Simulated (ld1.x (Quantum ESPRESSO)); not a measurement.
# Tl: generating and testing a TM potential

Task: generate the file, and judge it by its errors in other configurations, its logarithmic derivatives, its ghosts and its cutoff.

Method: ld1.x (Quantum ESPRESSO) 7.5, PBE, scalar-relativistic.

## Step 1: Starting point

Typed settings, in words:

```
element                        : thallium (Tl, Z = 81)
type                           : norm-conserving Troullier–Martins (Kleinman–Bylander form)
frozen core                    : [Kr] 4d10 4f14
valence charge                 : 21
reference configuration        : 5s2 5p6 5d10 6s2 6p1
partial waves                  : 5s (bound): rc 1.26 bohr; 5p (bound): rc 1.60 bohr; 5d (bound): rc 2.05 bohr
occupied shells without a wave : 6p, 6s
local potential                : the d channel
core correction                : Bessel-smoothed model core inside 1.15 bohr
```

The outer shells as boxes (Hund's rule for the drawing; the calculation is spin-unpolarised):

```
[Kr] core
4d [↑↓][↑↓][↑↓][↑↓][↑↓]
4f [↑↓][↑↓][↑↓][↑↓][↑↓][↑↓][↑↓]
5s [↑↓]
5p [↑↓][↑↓][↑↓]
5d [↑↓][↑↓][↑↓][↑↓][↑↓]
6s [↑↓]
6p [↑ ][  ][  ]
```

The nodes and maxima of the atom's own shells, from an earlier all-electron run, set the scale for the radii.

All-electron outer shells of the reference configuration (PBE, scalar-relativistic, ld1.x):

| shell | level (eV) | outermost node (bohr) | outermost maximum (bohr) |
| --- | --- | --- | --- |
| 4d | -375.02 | 0.19 | 0.39 |
| 5s | -131.00 | 0.46 | 0.80 |
| 4f | -114.03 | – | 0.36 |
| 5p | -76.10 | 0.50 | 0.91 |
| 5d | -15.49 | 0.53 | 1.11 |
| 6s | -9.55 | 1.04 | 2.08 |
| 6p | -2.37 | 1.23 | 2.91 |

## Step 2: Generating the potential

Contents of Tl.in:

```
 &input
   title='Tl', zed=81., rel=1, dft='PBE', iswitch=3,
   config='[Xe] 4f14 5d10 6s2 6p1',
   nld=3, rlderiv=2.25, eminld=-12.0, emaxld=5.0, deld=0.04
 /
 &inputp
   pseudotype=2, tm=.true., lloc=2,
   nlcc=.true., new_core_ps=.true., rcore=1.15,
   file_pseudopw='Tl.UPF', file_wfcaegen='ae.wfc', file_wfcncgen='nc.wfc', file_beta='beta', file_chi='chi'
 /
3
5S  1  0   2.00   0.00  1.26  1.26  0.0
5P  2  1   6.00   0.00  1.60  1.60  0.0
5D  3  2  10.00   0.00  2.05  2.05  0.0
 &test
   configts(1)='5s2 5p6 5d10 6s2 6p1'
 /
```

Started as:

```
$ ld1.x < Tl.in > Tl.out
```

Output in Tl.out (without the banner and most projector matrices):

```text
     Program LD1 v.7.5
     --------------------------- All-electron run ----------------------------

     Tl
     scalar relativistic calculation

     atomic number is 81.00
     dft =PBE   lsd =0 sic =0 latt =0  beta=0.20 tr2=1.0E-14
     Exchange-correlation= PBE
                           (   1   4   3   4   0   0   0)
     mesh =1281 r(mesh) = 100.03807 a.u. xmin = -7.00 dx = 0.01250
     1 Ry =  13.60569312 eV, c = 137.03599908

     n l     nl                  e(Ry)          e(Ha)          e(eV)
     1 0     1S 1( 2.00)     -6294.3326     -3147.1663    -85638.7575
     2 0     2S 1( 2.00)     -1120.6766      -560.3383    -15247.5817
     2 1     2P 1( 6.00)      -963.6756      -481.8378    -13111.4741
     3 0     3S 1( 2.00)      -267.4966      -133.7483     -3639.4772
     3 1     3P 1( 6.00)      -222.3208      -111.1604     -3024.8283
     4 0     4S 1( 2.00)       -59.7044       -29.8522      -812.3193
     4 1     4P 1( 6.00)       -44.9000       -22.4500      -610.8951
     3 2     3D 1(10.00)      -175.5770       -87.7885     -2388.8473
     5 0     5S 1( 2.00)        -9.6283        -4.8142      -131.0001
     5 1     5P 1( 6.00)        -5.5930        -2.7965       -76.0966
     4 2     4D 1(10.00)       -27.5636       -13.7818      -375.0225
     4 3     4F 1(14.00)        -8.3807        -4.1904      -114.0254
     5 2     5D 1(10.00)        -1.1382        -0.5691       -15.4857
     6 0     6S 1( 2.00)        -0.7016        -0.3508        -9.5458
     6 1     6P 1( 1.00)        -0.1742        -0.0871        -2.3703

     final scf error:  8.0E-15 reached in  26 iterations

     Etot =  -40491.900530 Ry,  -20245.950265 Ha, -550920.372580 eV

     Ekin =   45624.297902 Ry,   22812.148951 Ha,  620750.196200 eV
     Encl = -101000.877865 Ry,  -50500.438932 Ha,-1374186.949379 eV
     Eh   =   15641.308834 Ry,    7820.654417 Ha,  212810.848031 eV
     Exc  =    -756.629401 Ry,    -378.314700 Ha,  -10294.467431 eV

     normalization and overlap integrals

     s(1S/1S) =  1.000000  <r> =   0.0163  <r2> =    0.0004  r(max) =   0.0100
     s(2S/2S) =  1.000000  <r> =   0.0687  <r2> =    0.0056  r(max) =   0.0582
     s(2P/2P) =  1.000000  <r> =   0.0623  <r2> =    0.0048  r(max) =   0.0482
     s(3S/3S) =  1.000000  <r> =   0.1775  <r2> =    0.0361  r(max) =   0.1642
     s(3P/3P) =  1.000000  <r> =   0.1793  <r2> =    0.0373  r(max) =   0.1642
     s(4S/4S) =  1.000000  <r> =   0.3916  <r2> =    0.1730  r(max) =   0.3699
     s(4P/4P) =  1.000000  <r> =   0.4176  <r2> =    0.1981  r(max) =   0.3889
     s(3D/3D) =  1.000000  <r> =   0.1624  <r2> =    0.0309  r(max) =   0.1327
     s(5S/5S) =  1.000000  <r> =   0.8770  <r2> =    0.8622  r(max) =   0.8030
     s(5P/5P) =  1.000000  <r> =   1.0076  <r2> =    1.1466  r(max) =   0.9099
     s(4D/4D) =  1.000000  <r> =   0.4398  <r2> =    0.2233  r(max) =   0.3938
     s(4F/4F) =  1.000000  <r> =   0.4677  <r2> =    0.2629  r(max) =   0.3563
     s(5D/5D) =  1.000000  <r> =   1.3903  <r2> =    2.2762  r(max) =   1.1113
     s(6S/6S) =  1.000000  <r> =   2.4783  <r2> =    7.0215  r(max) =   2.0762
     s(6P/6P) =  1.000000  <r> =   3.8559  <r2> =   17.6756  r(max) =   2.9097

     ------------------------ End of All-electron run ------------------------

     --------------------- Generating NC pseudopotential ---------------------

      Generating local pot.: lloc=2, matching radius rcloc =   2.0500

      Computing core charge for nlcc:

       r > 1.15 : true rho core
      Core charge pseudized with two Bessel functions
      Integrated core pseudo-charge :   7.84

      Wfc   5S  rcut= 1.259  Using Troullier-Martins method

      Wfc   5P  rcut= 1.617  Using Troullier-Martins method

     ------------------- End of pseudopotential generation -------------------

     [... the all-electron block is printed once more ...]


     Computing logarithmic derivative in   2.25200

       Warning: n=1, l=0 expected 0 nodes, found 1
       Setting wfc to zero for this iteration
       (This warning will only be printed once per wavefunction)

       Warning: n=2, l=1 expected 0 nodes, found 1
       Setting wfc to zero for this iteration
       (This warning will only be printed once per wavefunction)

     Computing logarithmic derivative in   2.25200
     Computing the partial wave expansion
     R is outside the sphere for l=    0 j= 0.00
     R is outside the sphere for l=    1 j= 0.00
       no projector for channel:   2

     ---------------------- Testing the pseudopotential ----------------------

     Tl
     scalar relativistic calculation

     atomic number is 81.00   valence charge is 21.00
     dft =PBE   lsd =0 sic =0 latt =0  beta=0.20 tr2=1.0E-14
     mesh =1281 r(mesh) = 100.03807 xmin = -7.00 dx = 0.01250

     n l     nl             e AE (Ry)        e PS (Ry)    De AE-PS (Ry)
     1 0     5S   1( 2.00)       -9.62833       -9.62834        0.00001
     2 1     5P   1( 6.00)       -5.59299       -5.59299        0.00000
     3 2     5D   1(10.00)       -1.13818       -1.13818        0.00000
     2 0     6S   1( 2.00)       -0.70160       -0.62477       -0.07683  !
     3 1     6P   1( 1.00)       -0.17421       -0.16852       -0.00569  !

     eps = 4.7E-15  iter = 17

     Etot =  -40491.900530 Ry,  -20245.950265 Ha, -550920.372580 eV
     Etotps =  -357.110004 Ry,    -178.555002 Ha,   -4858.729126 eV

     Ekin =     105.382653 Ry,      52.691327 Ha,    1433.804038 eV
     Encl =    -706.938715 Ry,    -353.469358 Ha,   -9618.391214 eV
     Ehrt =     287.895780 Ry,     143.947890 Ha,    3917.021639 eV
     Ecxc =     -45.149609 Ry,     -22.574804 Ha,    -614.291719 eV
     (Ecc =     -10.540124 Ry,      -5.270062 Ha,    -143.405694 eV)
     Epseu=       1.699886 Ry,       0.849943 Ha,      23.128130 eV

     ---------------------- End of pseudopotential test ----------------------
```

It took 4.9 s on 1 thread of Intel Xeon Platinum 8259CL at 2.50GHz, shared host. (Generation and the later configuration tests together.)

Partial waves on a coarse radial grid (AE all-electron, PS pseudo):

| r (bohr) | 5p AE | 5p PS | 5s AE | 5s PS |
| --- | --- | --- | --- | --- |
| 0.103 | 0.3450 | 0.0355 | 0.3575 | 0.1387 |
| 0.205 | -0.0158 | 0.1362 | -0.0663 | 0.2830 |
| 0.308 | -0.6238 | 0.2913 | -0.7225 | 0.4423 |
| 0.410 | -0.4456 | 0.4783 | -0.3468 | 0.6179 |
| 0.513 | 0.1007 | 0.6765 | 0.3706 | 0.8095 |
| 0.615 | 0.6177 | 0.8568 | 0.9286 | 0.9955 |
| 0.718 | 0.9697 | 0.9999 | 1.2204 | 1.1439 |
| 0.820 | 1.1415 | 1.0865 | 1.2865 | 1.2109 |
| 0.923 | 1.1775 | 1.1114 | 1.2110 | 1.1764 |
| 1.025 | 1.1241 | 1.0775 | 1.0649 | 1.0568 |
| 1.128 | 1.0207 | 0.9968 | 0.8936 | 0.8931 |
| 1.230 | 0.8970 | 0.8880 | 0.7280 | 0.7280 |
| 1.332 | 0.7698 | 0.7676 | 0.5800 | 0.5800 |
| 1.435 | 0.6482 | 0.6480 | 0.4534 | 0.4534 |
| 1.538 | 0.5387 | 0.5387 | 0.3498 | 0.3498 |
| 1.640 | 0.4441 | 0.4441 | 0.2681 | 0.2681 |
| 1.743 | 0.3626 | 0.3626 | 0.2033 | 0.2033 |
| 1.845 | 0.2949 | 0.2949 | 0.1537 | 0.1537 |
| 1.948 | 0.2381 | 0.2381 | 0.1153 | 0.1153 |
| 2.050 | 0.1919 | 0.1919 | 0.0864 | 0.0864 |
| 2.153 | 0.1539 | 0.1539 | 0.0644 | 0.0644 |
| 2.255 | 0.1234 | 0.1234 | 0.0480 | 0.0480 |
| 2.358 | 0.0984 | 0.0984 | 0.0355 | 0.0355 |
| 2.460 | 0.0786 | 0.0786 | 0.0264 | 0.0264 |
| 2.562 | 0.0626 | 0.0626 | 0.0195 | 0.0195 |
| 2.665 | 0.0497 | 0.0497 | 0.0144 | 0.0144 |

(Continued in part 2 of 2.)
